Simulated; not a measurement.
# InH2O (SMILES [OH][InH]): U-wB97M-V/STO-3G

What is the vertical doublet–quartet gap of InH2O at U-wB97M-V/STO-3G? 

The results are computed with an electronic-structure code.

46 further runs of the same task are left out: 8 that didn't finish, 38 set aside as unsound or not needed.

## (1) The molecule

The species is InH2O (4 atoms), meant as a doublet with charge 0. As SMILES, `[OH][InH]`. The shape is that of a PBE0-D4/def2-TZVP optimisation.

Bond lengths: O1–In2 2.003 Å, O1–H3 0.960 Å, In2–H4 1.767 Å. Angles: O1–In2–H4 113.8°, In2–O1–H3 115.0°.

## (2) A single-point energy at U-wB97M-V/STO-3G

in.yaml reads:

```yaml
crystal:
  periodic: [false, false, false]
  atoms:
    - {symbol: O, position_ang: [-0.298400, -1.020600, 0.295000]}
    - {symbol: In, position_ang: [0.563900, 0.746600, -0.088500]}
    - {symbol: H, position_ang: [0.236800, -1.629400, 0.809100]}
    - {symbol: H, position_ang: [-0.446700, 1.843000, -1.036000]}
basis:
  gaussian:
    orbitals: STO-3G
magnetization:
  spin_polarized: true
  initial_magnetization: 1
hamiltonian:
  xc: {name: wB97M-V}
accuracy: high
```

Launch:

```console
$ dft run in.yaml --threads 1 --pin off --max-ram 2610MiB --events-out events.jsonl --progress --plain --runs-dir runs
```

The program printed:

```text
Warning: RAYON_NUM_THREADS=1 ignored (pool sized by the plan → 1); use --threads N
Functional definition: wB97M-V
  name "wB97M-V"
  parameter omega = 0.3/bohr
  parameter cx = 0.15
  parameter cx01 = 1.007
  parameter cx10 = 0.259
  parameter css00 = 0.443
  parameter css04 = -1.437
  parameter css10 = -4.535
  parameter css20 = -3.390
  parameter css43 = 4.278
  parameter cos00 = 1.000
  parameter cos10 = 1.358
  parameter cos20 = 2.924
  parameter cos21 = -8.812
  parameter cos60 = -1.390
  parameter cos61 = 9.142
  parameter b = 6.0
  parameter c = 0.01
  gx(w, u) = 1 - cx + cx01*u + cx10*w
  gss(w, u) = css00 + css04*u^4 + css10*w + css20*w^2 + css43*w^4*u^3
  gos(w, u) = cos00 + cos10*w + (cos20 + cos21*u)*w^2 + (cos60 + cos61*u)*w^6
  exchange = spin_sum(e_x_unif_sr(omega)*gx(b97_w, b97_u_x)) + cx*exact_x_sr(omega) + exact_x_lr(omega)
  correlation = spin_sum(e_c_pw_mod_same_spin*gss(b97_w, b97_u_same))
      + integral(e_c_pw_mod_opposite_spin*gos(b97_w_opposite, b97_u_opposite)) + vv10(b, c)
617 factors; integrals over basis functions are off by at most 3.9e-9 eV
140 factors; integrals over basis functions are off by at most 7.4e-10 eV
mean field evaluation 1: about -156742.2798 eV, gradient 1.7e1 eV
mean field evaluation 2: about -156740.7484 eV, gradient 2.6e1 eV
mean field evaluation 4: about -156744.8884 eV, gradient 5.4e-1 eV
mean field evaluation 8: about -156744.8678 eV, gradient 2.4e-2 eV
mean field evaluation 16: about -156744.8678 eV, gradient 7.0e-5 eV
mean field -156744.86781590 eV, -5760.2676467469 hartree, gradient 3.5e-8 eV, S^2 0.753065; 0 other end points of the search recorded, 0 dependent functions left out
reference -156744.86781831 eV, -5760.2676468356 hartree; 30, 29 occupied and 4, 5 virtual orbitals, 617 factors
Total energy: -156744.86781831 eV, -5760.2676468356 hartree
```

Run time: 28 s. Hardware: 1 thread of Arm Neoverse V2, shared host; peak memory 0.53 GiB.

## (3) The quartet, same level

input.yaml reads:

```yaml
crystal:
  periodic: [false, false, false]
  atoms:
    - symbol: O
      position_ang: [-0.298400, -1.020600, 0.295000]
    - symbol: In
      position_ang: [0.563900, 0.746600, -0.088500]
    - symbol: H
      position_ang: [0.236800, -1.629400, 0.809100]
    - symbol: H
      position_ang: [-0.446700, 1.843000, -1.036000]
basis:
  gaussian:
    orbitals: STO-3G
hamiltonian:
  xc: {name: wB97M-V}
total_charge: 0
accuracy: high
magnetization:
  spin_polarized: true
  initial_magnetization: 3
```

Launch:

```console
$ dft run input.yaml --threads 1 --pin off --max-ram 2610MiB --events-out events.jsonl --progress --plain --runs-dir runs
```

The program printed:

```text
Warning: RAYON_NUM_THREADS=1 ignored (pool sized by the plan → 1); use --threads N
Functional definition: wB97M-V
  name "wB97M-V"
  parameter omega = 0.3/bohr
  parameter cx = 0.15
  parameter cx01 = 1.007
  parameter cx10 = 0.259
  parameter css00 = 0.443
  parameter css04 = -1.437
  parameter css10 = -4.535
  parameter css20 = -3.390
  parameter css43 = 4.278
  parameter cos00 = 1.000
  parameter cos10 = 1.358
  parameter cos20 = 2.924
  parameter cos21 = -8.812
  parameter cos60 = -1.390
  parameter cos61 = 9.142
  parameter b = 6.0
  parameter c = 0.01
  gx(w, u) = 1 - cx + cx01*u + cx10*w
  gss(w, u) = css00 + css04*u^4 + css10*w + css20*w^2 + css43*w^4*u^3
  gos(w, u) = cos00 + cos10*w + (cos20 + cos21*u)*w^2 + (cos60 + cos61*u)*w^6
  exchange = spin_sum(e_x_unif_sr(omega)*gx(b97_w, b97_u_x)) + cx*exact_x_sr(omega) + exact_x_lr(omega)
  correlation = spin_sum(e_c_pw_mod_same_spin*gss(b97_w, b97_u_same))
      + integral(e_c_pw_mod_opposite_spin*gos(b97_w_opposite, b97_u_opposite)) + vv10(b, c)
617 factors; integrals over basis functions are off by at most 3.9e-9 eV
140 factors; integrals over basis functions are off by at most 7.4e-10 eV
mean field evaluation 1: about -156738.5072 eV, gradient 9.7e0 eV
mean field evaluation 2: about -156739.5931 eV, gradient 6.9e0 eV
mean field evaluation 4: about -156739.9651 eV, gradient 6.0e-1 eV
mean field evaluation 8: about -156739.9618 eV, gradient 4.2e-2 eV
mean field evaluation 16: about -156739.9619 eV, gradient 5.1e-3 eV
mean field evaluation 32: about -156739.9093 eV, gradient 1.8e0 eV
mean field evaluation 64: about -156739.7557 eV, gradient 2.2e0 eV
mean field -156739.98281150 eV, -5760.0881261465 hartree, gradient 2.3e-8 eV, S^2 3.752556; 12 other end points of the search recorded, 0 dependent functions left out
reference -156739.98281386 eV, -5760.0881262333 hartree; 31, 28 occupied and 3, 6 virtual orbitals, 617 factors
Total energy: -156739.98281386 eV, -5760.0881262333 hartree
```

Wall time 62 s (1 thread of Arm Neoverse V2, shared host); peak memory 0.55 GiB.

## (4) What came out

At U-wB97M-V/STO-3G:

```
                                        quantity           value
                           doublet: total energy  -5760.26765 Eh
                                   doublet: ⟨S²⟩           0.753
                           quartet: total energy  -5760.08813 Eh
                                   quartet: ⟨S²⟩           3.753
vertical energy of the quartet above the doublet        4.885 eV
```

What this shows: At this shape the quartet lies 4.89 eV (471 kJ/mol) above the doublet. In a minimal basis such a difference can be off by several eV, whatever the method. Relativity is left out (doublet) although the molecule holds a heavy atom. Relativity is left out (quartet) although the molecule holds a heavy atom.
